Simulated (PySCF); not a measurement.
# C3H6OSSi: core binding energies at several levels of theory, part 2 of 4

PySCF 2.14.0. Atoms count from 0.

## Step 4: X-ray photoelectron lines: PBE0, X2C

Job settings and geometry (Å):

```
{"job": {"kind": "xps", "xc": "PBE0"}, "charge": 0, "multiplicity": 1}
C     -1.914407    -1.330732    -0.312705
C     -0.821238    -0.565585    -0.133421
C     -1.006362     0.776267     0.447692
O     -0.103902     1.550082     0.661308
S      0.797027    -1.097100    -0.562161
Si     2.161675     0.522544    -0.051772
H     -1.862346    -2.335800    -0.736506
H     -2.897807    -0.945763    -0.027894
H     -2.061879     1.043209     0.690068
H      2.315885     0.793486     1.402451
H      2.031250     1.750309    -0.881081
H      3.401654    -0.189281    -0.504805
```

With the program's defaults for keys left out, this is: delta-SCF UKS PBE0, pcX-2 on the ionised atom, pcseg-1 elsewhere, spin-free X2C.

The log of the run:

```text
ground state, core basis on atom 0 (C), 153 functions
  cycle   1  E = -881.81040068  |g| = 6.72e-01
  cycle   2  E = -881.47929337  |g| = 1.46e+00
  cycle   3  E = -881.90241489  |g| = 1.27e-01
  cycle   4  E = -881.90544403  |g| = 7.58e-02
  cycle   5  E = -881.90693195  |g| = 2.24e-02
  cycle   6  E = -881.90707280  |g| = 5.65e-03
  cycle   7  E = -881.90707971  |g| = 1.42e-03
  cycle   8  E = -881.90708267  |g| = 5.14e-04
  cycle   9  E = -881.90708088  |g| = 1.42e-04
  E(ground) = -881.90680255 Eh
hole in C 1s of atom 0
  cycle   1  E = -870.64553892  |g| = 1.52e+00
  cycle   2  E = -869.69343181  |g| = 1.92e+00
  cycle   3  E = -871.09165830  |g| = 5.09e-01
  cycle   4  E = -871.14383021  |g| = 4.44e-01
  cycle   5  E = -871.23903677  |g| = 8.97e-02
  cycle   6  E = -871.24176468  |g| = 4.35e-02
  cycle   7  E = -871.24267789  |g| = 1.06e-02
  cycle   8  E = -871.24275468  |g| = 3.40e-03
  cycle   9  E = -871.24277855  |g| = 1.92e-03
  cycle  10  E = -871.24279174  |g| = 1.24e-03
  cycle  11  E = -871.24279757  |g| = 4.04e-04
  E(ion) = -871.24252812 Eh   <S^2> = 0.7878   hole on atom = 1.000   binding energy = 290.190 eV
ground state, core basis on atom 1 (C), 153 functions
  cycle   1  E = -881.90909763  |g| = 6.06e-02
  cycle   2  E = -881.90886741  |g| = 3.70e-02
  cycle   3  E = -881.90890958  |g| = 3.45e-02
  cycle   4  E = -881.90921490  |g| = 2.57e-03
  cycle   5  E = -881.90921624  |g| = 4.18e-04
  E(ground) = -881.90906456 Eh
hole in C 1s of atom 1
  cycle   1  E = -870.61904512  |g| = 1.53e+00
  cycle   2  E = -869.25792811  |g| = 2.24e+00
  cycle   3  E = -871.07058323  |g| = 5.18e-01
  cycle   4  E = -871.08165616  |g| = 5.27e-01
  cycle   5  E = -871.19592478  |g| = 8.91e-02
  cycle   6  E = -871.19962188  |g| = 2.17e-02
  cycle   7  E = -871.19991669  |g| = 1.22e-02
  cycle   8  E = -871.20006783  |g| = 4.92e-03
  cycle   9  E = -871.20018123  |g| = 3.41e-03
  cycle  10  E = -871.20032091  |g| = 2.15e-03
  cycle  11  E = -871.20034405  |g| = 1.06e-03
  cycle  12  E = -871.20034658  |g| = 3.10e-04
  E(ion) = -871.20021182 Eh   <S^2> = 0.8174   hole on atom = 1.000   binding energy = 291.403 eV
ground state, core basis on atom 2 (C), 153 functions
  cycle   1  E = -881.91006129  |g| = 6.33e-02
  cycle   2  E = -881.90995433  |g| = 3.58e-02
  cycle   3  E = -881.91004943  |g| = 2.95e-02
  cycle   4  E = -881.91020098  |g| = 9.13e-03
  cycle   5  E = -881.91022211  |g| = 8.64e-04
  cycle   6  E = -881.91022035  |g| = 1.39e-04
  E(ground) = -881.90997490 Eh
hole in C 1s of atom 2
  cycle   1  E = -870.57098405  |g| = 1.51e+00
  cycle   2  E = -868.85318119  |g| = 2.22e+00
  cycle   3  E = -870.81048970  |g| = 7.25e-01
  cycle   4  E = -870.78429369  |g| = 7.82e-01
  cycle   5  E = -871.09259367  |g| = 2.60e-01
  cycle   6  E = -871.12402216  |g| = 1.00e-01
  cycle   7  E = -871.13080408  |g| = 1.52e-02
  cycle   8  E = -871.13164779  |g| = 2.25e-02
  cycle   9  E = -871.13227714  |g| = 2.49e-02
  cycle  10  E = -871.13152447  |g| = 2.24e-02
  cycle  11  E = -871.13004851  |g| = 2.32e-02
  cycle  12  E = -871.12884222  |g| = 2.46e-02
  cycle  13  E = -871.12926763  |g| = 6.21e-03
  cycle  14  E = -871.12922959  |g| = 6.99e-03
  cycle  15  E = -871.12920294  |g| = 1.56e-03
  cycle  16  E = -871.12920017  |g| = 2.79e-04
  E(ion) = -871.12894661 Eh   <S^2> = 0.7913   hole on atom = 1.000   binding energy = 293.367 eV
ground state, core basis on atom 3 (O), 153 functions
  cycle   1  E = -881.93222464  |g| = 9.51e-02
  cycle   2  E = -881.93128876  |g| = 8.07e-02
  cycle   3  E = -881.93174019  |g| = 6.35e-02
  cycle   4  E = -881.93247927  |g| = 4.31e-03
  cycle   5  E = -881.93248482  |g| = 7.82e-04
  cycle   6  E = -881.93248526  |g| = 2.69e-04
  E(ground) = -881.93229098 Eh
hole in O 1s of atom 3
  cycle   1  E = -861.32619105  |g| = 2.24e+00
  cycle   2  E = -860.42672385  |g| = 2.30e+00
  cycle   3  E = -861.88608655  |g| = 6.84e-01
  cycle   4  E = -861.87186983  |g| = 6.79e-01
  cycle   5  E = -862.16480678  |g| = 1.24e-01
  cycle   6  E = -862.17369568  |g| = 4.26e-02
  cycle   7  E = -862.17478690  |g| = 8.96e-03
  cycle   8  E = -862.17491419  |g| = 7.63e-03
  cycle   9  E = -862.17500877  |g| = 3.82e-03
  cycle  10  E = -862.17509792  |g| = 3.90e-03
[... 30 cycles left out ...]
  cycle  41  E = -862.17430420  |g| = 1.13e-03
  cycle  42  E = -862.17430054  |g| = 1.21e-03
  cycle  43  E = -862.17430548  |g| = 1.07e-03
  cycle  44  E = -862.17430436  |g| = 1.11e-03
  cycle  45  E = -862.17430360  |g| = 1.13e-03
  cycle  46  E = -862.17431641  |g| = 8.18e-04
  cycle  47  E = -862.17433900  |g| = 9.48e-04
  cycle  48  E = -862.17431470  |g| = 8.53e-04
  cycle  49  E = -862.17431167  |g| = 9.48e-04
  cycle  50  E = -862.17431244  |g| = 9.51e-04
hole again with damping 0.5
  cycle   1  E = -861.32619105  |g| = 2.24e+00
  cycle   2  E = -860.42672385  |g| = 2.30e+00
  cycle   3  E = -861.86669612  |g| = 7.13e-01
  cycle   4  E = -862.07584769  |g| = 3.96e-01
  cycle   5  E = -862.11131346  |g| = 3.22e-01
  cycle   6  E = -861.68135181  |g| = 8.83e-01
  cycle   7  E = -862.16787941  |g| = 1.07e-01
  cycle   8  E = -862.17416518  |g| = 3.18e-02
  cycle   9  E = -862.17485022  |g| = 6.41e-03
  cycle  10  E = -862.17493904  |g| = 4.14e-03
[... 60 cycles left out ...]
  cycle  71  E = -862.17430836  |g| = 9.45e-04
  cycle  72  E = -862.17433728  |g| = 8.91e-04
  cycle  73  E = -862.17433379  |g| = 7.91e-04
  cycle  74  E = -862.17431104  |g| = 9.82e-04
  cycle  75  E = -862.17430179  |g| = 1.20e-03
  cycle  76  E = -862.17430132  |g| = 1.20e-03
  cycle  77  E = -862.17429022  |g| = 1.53e-03
  cycle  78  E = -862.17430077  |g| = 1.25e-03
  cycle  79  E = -862.17430672  |g| = 1.10e-03
  cycle  80  E = -862.17430784  |g| = 1.08e-03
hole again, all orbitals by overlap
  cycle   1  E = -861.32619105  |g| = 2.24e+00
  cycle   2  E = -860.70546251  |g| = 2.21e+00
  cycle   3  E = -862.03790812  |g| = 4.78e-01
  cycle   4  E = -862.16244940  |g| = 1.48e-01
  cycle   5  E = -862.16802911  |g| = 9.92e-02
  cycle   6  E = -862.13586399  |g| = 2.54e-01
  cycle   7  E = -862.17466152  |g| = 1.73e-02
  cycle   8  E = -862.17485946  |g| = 9.03e-03
  cycle   9  E = -862.17500496  |g| = 5.45e-03
  cycle  10  E = -862.17510097  |g| = 4.92e-03
[... 60 cycles left out ...]
  cycle  71  E = -862.17435267  |g| = 1.61e-03
  cycle  72  E = -862.17435556  |g| = 1.75e-03
  cycle  73  E = -862.17436348  |g| = 2.04e-03
  cycle  74  E = -862.17436298  |g| = 2.02e-03
  cycle  75  E = -862.17436151  |g| = 1.96e-03
  cycle  76  E = -862.17436882  |g| = 2.31e-03
  cycle  77  E = -862.17431742  |g| = 1.14e-03
  cycle  78  E = -862.17432587  |g| = 1.11e-03
  cycle  79  E = -862.17433920  |g| = 1.26e-03
  cycle  80  E = -862.17437254  |g| = 2.42e-03
  E(ion) = -862.17413921 Eh   <S^2> = 0.7827   hole on atom = 1.000   binding energy = 537.647 eV
ground state, core basis on atom 4 (S), 164 functions
  cycle   1  E = -882.04192047  |g| = 2.80e-01
  cycle   2  E = -882.04070126  |g| = 9.88e-02
  cycle   3  E = -882.03759157  |g| = 1.58e-01
  cycle   4  E = -882.04247581  |g| = 1.15e-02
  cycle   5  E = -882.04249943  |g| = 4.22e-03
  cycle   6  E = -882.04250625  |g| = 8.92e-04
  cycle   7  E = -882.04250678  |g| = 1.77e-04
  E(ground) = -882.04246331 Eh
hole in S 1s of atom 4
  cycle   1  E = -789.89987200  |g| = 5.13e+00
  cycle   2  E = -790.13507581  |g| = 2.16e+00
  cycle   3  E = -790.45286876  |g| = 1.09e+00
  cycle   4  E = -791.04970050  |g| = 3.41e-01
  cycle   5  E = -791.09818612  |g| = 1.91e-01
  cycle   6  E = -791.11445202  |g| = 4.84e-02
  cycle   7  E = -791.11541655  |g| = 1.98e-02
  cycle   8  E = -791.11559441  |g| = 7.16e-03
  cycle   9  E = -791.11561748  |g| = 1.72e-03
  cycle  10  E = -791.11561973  |g| = 5.42e-04
  cycle  11  E = -791.11561912  |g| = 7.10e-05
  E(ion) = -791.11547818 Eh   <S^2> = 0.7516   hole on atom = 1.000   binding energy = 2474.249 eV
hole in S 2p of atom 4
  cycle   1  E = -875.38392345  |g| = 1.52e+00
  cycle   2  E = -875.25284473  |g| = 1.27e+00
  cycle   3  E = -875.76660998  |g| = 3.18e-01
  cycle   4  E = -875.81207593  |g| = 1.61e-01
  cycle   5  E = -875.82140581  |g| = 7.27e-02
  cycle   6  E = -875.82370332  |g| = 1.77e-02
  cycle   7  E = -875.82383636  |g| = 6.20e-03
  cycle   8  E = -875.82385351  |g| = 1.23e-03
  cycle   9  E = -875.82385570  |g| = 4.74e-04
  E(ion) = -875.82368771 Eh   <S^2> = 0.7532   hole on atom = 1.001   binding energy = 169.222 eV
  2p3/2 = 168.715 eV   2p1/2 = 169.938 eV
ground state, core basis on atom 5 (Si), 164 functions
  cycle   1  E = -881.97130294  |g| = 2.09e-01
  cycle   2  E = -881.97133726  |g| = 2.90e-02
  cycle   3  E = -881.97128580  |g| = 2.70e-02
  cycle   4  E = -881.97144888  |g| = 8.53e-03
  cycle   5  E = -881.97146724  |g| = 1.55e-03
  cycle   6  E = -881.97146908  |g| = 3.32e-04
  E(ground) = -881.97142491 Eh
hole in Si 1s of atom 5
  cycle   1  E = -813.09767100  |g| = 4.38e+00
  cycle   2  E = -813.31897401  |g| = 1.99e+00
  cycle   3  E = -813.83135849  |g| = 7.39e-01
  cycle   4  E = -814.10122667  |g| = 3.77e-01
  cycle   5  E = -814.16643842  |g| = 1.96e-01
  cycle   6  E = -814.18253589  |g| = 3.98e-02
  cycle   7  E = -814.18312865  |g| = 1.39e-02
  cycle   8  E = -814.18322719  |g| = 3.50e-03
  cycle   9  E = -814.18323254  |g| = 1.52e-03
  cycle  10  E = -814.18323336  |g| = 2.95e-04
  E(ion) = -814.18316999 Eh   <S^2> = 0.7521   hole on atom = 1.000   binding energy = 1844.612 eV
hole in Si 2p of atom 5
  cycle   1  E = -877.70942222  |g| = 1.22e+00
  cycle   2  E = -877.60963772  |g| = 1.04e+00
  cycle   3  E = -877.98908981  |g| = 2.88e-01
  cycle   4  E = -878.03669889  |g| = 1.32e-01
  cycle   5  E = -878.04293173  |g| = 7.66e-02
  cycle   6  E = -878.04537063  |g| = 1.24e-02
  cycle   7  E = -878.04544571  |g| = 2.86e-03
  cycle   8  E = -878.04545002  |g| = 1.23e-03
  cycle   9  E = -878.04545116  |g| = 7.47e-04
  cycle  10  E = -878.04545085  |g| = 1.86e-04
  E(ion) = -878.04539205 Eh   <S^2> = 0.7540   hole on atom = 1.002   binding energy = 106.833 eV
  2p3/2 = 106.578 eV   2p1/2 = 107.197 eV
```

It took 2.3 min on 1 thread of Arm Neoverse V2, shared host; peak memory 0.71 GiB.

Diagnosis: The run did not converge. Numbers from the part that failed are no properties of the molecule.

## Step 5: Core-electron binding energies: PBE, X2C

Same as in step 4 but for these lines:

```diff
@@ -1,2 +1,2 @@
-{"job": {"kind": "xps", "xc": "PBE0"}, "charge": 0, "multiplicity": 1}
+{"job": {"kind": "xps", "xc": "PBE"}, "charge": 0, "multiplicity": 1}
 C     -1.914407    -1.330732    -0.312705
```

Level: delta-SCF UKS PBE, pcX-2 on the ionised atom, pcseg-1 elsewhere, spin-free X2C.

The log of the run:

```text
ground state, core basis on atom 0 (C), 153 functions
  cycle   1  E = -881.73897605  |g| = 7.20e-01
  cycle   2  E = -880.98892628  |g| = 1.99e+00
  cycle   3  E = -881.81643653  |g| = 3.38e-01
  cycle   4  E = -881.83756502  |g| = 1.93e-01
  cycle   5  E = -881.84696731  |g| = 8.62e-02
  cycle   6  E = -881.84926505  |g| = 2.10e-02
  cycle   7  E = -881.84938304  |g| = 6.03e-03
  cycle   8  E = -881.84939474  |g| = 2.30e-03
  cycle   9  E = -881.84939520  |g| = 5.06e-04
  cycle  10  E = -881.84939405  |g| = 1.21e-04
  E(ground) = -881.84903015 Eh
hole in C 1s of atom 0
  cycle   1  E = -870.60517367  |g| = 1.53e+00
  cycle   2  E = -867.72301774  |g| = 2.75e+00
  cycle   3  E = -870.87254112  |g| = 7.53e-01
  cycle   4  E = -870.68246633  |g| = 1.06e+00
  cycle   5  E = -871.17587233  |g| = 1.98e-01
  cycle   6  E = -871.19010330  |g| = 1.56e-01
  cycle   7  E = -871.20128383  |g| = 5.34e-02
  cycle   8  E = -871.20303809  |g| = 7.02e-03
  cycle   9  E = -871.20306666  |g| = 2.90e-03
  cycle  10  E = -871.20307193  |g| = 1.47e-03
  cycle  11  E = -871.20307390  |g| = 3.56e-04
  E(ion) = -871.20272030 Eh   <S^2> = 0.7750   hole on atom = 1.000   binding energy = 289.701 eV
ground state, core basis on atom 1 (C), 153 functions
  cycle   1  E = -881.85050722  |g| = 7.51e-02
  cycle   2  E = -881.84952454  |g| = 6.52e-02
  cycle   3  E = -881.84913731  |g| = 7.32e-02
  cycle   4  E = -881.85053156  |g| = 2.20e-02
  cycle   5  E = -881.85067546  |g| = 3.67e-03
  cycle   6  E = -881.85067714  |g| = 5.13e-04
  cycle   7  E = -881.85067685  |g| = 1.21e-04
  E(ground) = -881.85047294 Eh
hole in C 1s of atom 1
  cycle   1  E = -870.57716603  |g| = 1.54e+00
  cycle   2  E = -865.90330082  |g| = 3.27e+00
  cycle   3  E = -870.61485294  |g| = 9.20e-01
  cycle   4  E = -870.02233783  |g| = 1.38e+00
  cycle   5  E = -871.11238099  |g| = 2.91e-01
  cycle   6  E = -871.14788716  |g| = 1.28e-01
  cycle   7  E = -871.15074522  |g| = 1.18e-01
  cycle   8  E = -871.15849976  |g| = 3.70e-02
  cycle   9  E = -871.15951618  |g| = 1.07e-02
  cycle  10  E = -871.15959046  |g| = 2.91e-03
  cycle  11  E = -871.15959957  |g| = 1.38e-03
  cycle  12  E = -871.15960399  |g| = 6.66e-04
  cycle  13  E = -871.15960518  |g| = 5.51e-04
  cycle  14  E = -871.15960515  |g| = 1.95e-04
  E(ion) = -871.15943209 Eh   <S^2> = 0.7790   hole on atom = 1.000   binding energy = 290.918 eV
ground state, core basis on atom 2 (C), 153 functions
  cycle   1  E = -881.85178985  |g| = 7.78e-02
  cycle   2  E = -881.85123810  |g| = 6.00e-02
  cycle   3  E = -881.85112462  |g| = 6.60e-02
  cycle   4  E = -881.85180432  |g| = 2.70e-02
  cycle   5  E = -881.85198024  |g| = 4.45e-03
  cycle   6  E = -881.85198797  |g| = 1.11e-03
  cycle   7  E = -881.85198907  |g| = 3.20e-04
  E(ground) = -881.85166245 Eh
hole in C 1s of atom 2
  cycle   1  E = -870.53375722  |g| = 1.52e+00
  cycle   2  E = -867.85089331  |g| = 2.70e+00
  cycle   3  E = -870.63740335  |g| = 8.64e-01
  cycle   4  E = -870.21794600  |g| = 1.16e+00
  cycle   5  E = -871.03096744  |g| = 3.38e-01
  cycle   6  E = -871.05412702  |g| = 2.94e-01
  cycle   7  E = -870.97010130  |g| = 3.80e-01
  cycle   8  E = -871.10193726  |g| = 3.81e-02
  cycle   9  E = -871.10310276  |g| = 1.88e-02
  cycle  10  E = -871.10074120  |g| = 6.23e-02
  cycle  11  E = -871.10150173  |g| = 5.35e-02
  cycle  12  E = -871.10357304  |g| = 6.98e-03
  cycle  13  E = -871.10360759  |g| = 1.38e-03
  cycle  14  E = -871.10360900  |g| = 1.66e-03
  cycle  15  E = -871.10361155  |g| = 5.55e-04
  cycle  16  E = -871.10361100  |g| = 2.94e-04
  E(ion) = -871.10327830 Eh   <S^2> = 1.1671   hole on atom = 1.000   binding energy = 292.478 eV
ground state, core basis on atom 3 (O), 153 functions
  cycle   1  E = -881.87413946  |g| = 1.20e-01
  cycle   2  E = -881.86967841  |g| = 1.58e-01
  cycle   3  E = -881.87158909  |g| = 1.20e-01
  cycle   4  E = -881.87432235  |g| = 2.84e-02
  cycle   5  E = -881.87457979  |g| = 2.11e-03
  cycle   6  E = -881.87458181  |g| = 1.47e-03
  cycle   7  E = -881.87458363  |g| = 3.10e-04
  E(ground) = -881.87432297 Eh
hole in O 1s of atom 3
  cycle   1  E = -861.27851568  |g| = 2.25e+00
  cycle   2  E = -859.65575724  |g| = 2.69e+00
  cycle   3  E = -861.63788360  |g| = 8.69e-01
  cycle   4  E = -861.24965102  |g| = 1.10e+00
  cycle   5  E = -862.08599229  |g| = 2.39e-01
  cycle   6  E = -861.87316851  |g| = 5.62e-01
  cycle   7  E = -862.11394976  |g| = 1.33e-01
  cycle   8  E = -862.12449490  |g| = 6.62e-02
  cycle   9  E = -862.12785647  |g| = 2.42e-02
  cycle  10  E = -862.12839252  |g| = 1.57e-02
  cycle  11  E = -862.12858229  |g| = 1.67e-02
  cycle  12  E = -862.12872521  |g| = 1.28e-02
  cycle  13  E = -862.12907605  |g| = 6.28e-03
  cycle  14  E = -862.12907682  |g| = 5.41e-03
  cycle  15  E = -862.12909906  |g| = 1.41e-03
  cycle  16  E = -862.12910106  |g| = 5.96e-04
  cycle  17  E = -862.12910132  |g| = 1.79e-04
  E(ion) = -862.12879462 Eh   <S^2> = 1.0018   hole on atom = 1.000   binding energy = 537.303 eV
ground state, core basis on atom 4 (S), 164 functions
  cycle   1  E = -881.98502195  |g| = 3.56e-01
  cycle   2  E = -881.98170929  |g| = 1.44e-01
  cycle   3  E = -881.96095718  |g| = 3.46e-01
  cycle   4  E = -881.98532721  |g| = 3.73e-02
  cycle   5  E = -881.98556020  |g| = 2.15e-02
  cycle   6  E = -881.98570508  |g| = 3.52e-03
  cycle   7  E = -881.98570650  |g| = 9.84e-04
  cycle   8  E = -881.98570692  |g| = 3.48e-04
  E(ground) = -881.98562636 Eh
hole in S 1s of atom 4
  cycle   1  E = -789.88322227  |g| = 5.18e+00
  cycle   2  E = -788.21375964  |g| = 2.98e+00
  cycle   3  E = -784.02187422  |g| = 3.05e+00
  cycle   4  E = -791.03472649  |g| = 3.84e-01
  cycle   5  E = -790.78178170  |g| = 8.80e-01
  cycle   6  E = -791.09709563  |g| = 1.49e-01
  cycle   7  E = -791.10497675  |g| = 7.78e-02
  cycle   8  E = -791.10810636  |g| = 2.67e-02
  cycle   9  E = -791.10848844  |g| = 3.79e-03
  cycle  10  E = -791.10849062  |g| = 2.93e-03
  cycle  11  E = -791.10849580  |g| = 4.06e-04
  E(ion) = -791.10831104 Eh   <S^2> = 0.7512   hole on atom = 1.000   binding energy = 2472.898 eV
hole in S 2p of atom 4
  cycle   1  E = -875.33729725  |g| = 1.53e+00
  cycle   2  E = -873.55234212  |g| = 2.13e+00
  cycle   3  E = -874.98789895  |g| = 1.22e+00
  cycle   4  E = -875.66561301  |g| = 4.47e-01
  cycle   5  E = -875.67894373  |g| = 4.19e-01
  cycle   6  E = -875.77412015  |g| = 1.15e-01
  cycle   7  E = -875.78016815  |g| = 3.07e-02
  cycle   8  E = -875.78058229  |g| = 1.20e-02
  cycle   9  E = -875.78065085  |g| = 4.93e-03
  cycle  10  E = -875.78066219  |g| = 1.21e-03
  cycle  11  E = -875.78066403  |g| = 2.35e-04
  E(ion) = -875.78043954 Eh   <S^2> = 0.7518   hole on atom = 1.001   binding energy = 168.852 eV
  2p3/2 = 168.322 eV   2p1/2 = 169.558 eV
ground state, core basis on atom 5 (Si), 164 functions
  cycle   1  E = -881.91416309  |g| = 2.67e-01
  cycle   2  E = -881.91404462  |g| = 4.81e-02
  cycle   3  E = -881.91330061  |g| = 6.47e-02
  cycle   4  E = -881.91415905  |g| = 2.92e-02
  cycle   5  E = -881.91437328  |g| = 9.63e-03
  cycle   6  E = -881.91440137  |g| = 2.60e-03
  cycle   7  E = -881.91440113  |g| = 5.47e-04
  cycle   8  E = -881.91440087  |g| = 1.74e-04
  E(ground) = -881.91433521 Eh
hole in Si 1s of atom 5
  cycle   1  E = -813.07450594  |g| = 4.42e+00
  cycle   2  E = -812.15166468  |g| = 2.65e+00
  cycle   3  E = -810.72725996  |g| = 1.72e+00
  cycle   4  E = -811.21801817  |g| = 1.75e+00
  cycle   5  E = -814.10800686  |g| = 3.20e-01
  cycle   6  E = -814.04548767  |g| = 4.67e-01
  cycle   7  E = -814.15160031  |g| = 1.75e-01
  cycle   8  E = -814.16848651  |g| = 5.87e-02
  cycle   9  E = -814.16958080  |g| = 3.30e-02
  cycle  10  E = -814.17005060  |g| = 1.27e-02
  cycle  11  E = -814.17014655  |g| = 3.08e-03
  cycle  12  E = -814.17015088  |g| = 1.27e-03
  cycle  13  E = -814.17015227  |g| = 5.28e-04
  cycle  14  E = -814.17015262  |g| = 4.69e-05
  E(ion) = -814.17006113 Eh   <S^2> = 0.7516   hole on atom = 1.000   binding energy = 1843.416 eV
hole in Si 2p of atom 5
  cycle   1  E = -877.66165598  |g| = 1.23e+00
  cycle   2  E = -876.89577451  |g| = 1.55e+00
  cycle   3  E = -877.81530364  |g| = 4.99e-01
  cycle   4  E = -877.94939232  |g| = 2.93e-01
  cycle   5  E = -877.96511709  |g| = 2.74e-01
  cycle   6  E = -877.99997888  |g| = 5.87e-02
  cycle   7  E = -878.00153298  |g| = 1.97e-02
  cycle   8  E = -878.00165585  |g| = 1.19e-02
  cycle   9  E = -878.00173010  |g| = 2.95e-03
  cycle  10  E = -878.00173271  |g| = 4.17e-04
  E(ion) = -878.00165232 Eh   <S^2> = 0.7523   hole on atom = 1.002   binding energy = 106.470 eV
  2p3/2 = 106.203 eV   2p1/2 = 106.830 eV
```

Run time: 30 s. Hardware: 1 thread of Arm Neoverse V2, shared host; peak memory 0.55 GiB.

Binding energies by hole, beside the orbital energy of the ground state; the difference holds orbital relaxation and, for a density functional, its self-interaction error:

```csv
hole,stands for,environment,ΔSCF (eV; 2p as the shell's mean),−ε (eV),⟨S²⟩
C1s on C0,C0,β carbon of a C=C–C=O unit,289.70,270.1,0.775
C1s on C1,C1,α carbon of a C=C–C=O unit,290.92,270.9,0.779
C1s on C2,C2,aldehyde carbonyl carbon,292.48 (doubtful),272.1,1.167
O1s on O3,O3,aldehyde oxygen,537.30 (doubtful),511.4,1.002
S1s on S4,S4,"sulfur bonded to C, Si",2472.90,2403.2,0.751
S2p on S4,S4,"sulfur bonded to C, Si",168.73,155.0,0.752
Si1s on Si5,Si5,"silicon bonded to S, 3 H",1843.42,1783.9,0.752
Si2p on Si5,Si5,"silicon bonded to S, 3 H",106.41,94.4,0.752
```

Doubtful: the ion did not converge, its hole moved, or its ⟨S²⟩ is well above 0.75.

With the spin-orbit splitting: S4 2p3/2 168.32, 2p1/2 169.56 eV; Si5 2p3/2 106.20, 2p1/2 106.83 eV. The table gives each 2p level as the mean over the whole 2p shell (two parts 2p3/2, one part 2p1/2), which differs a little from the single hole in the log.

[end of part 2 of 4]
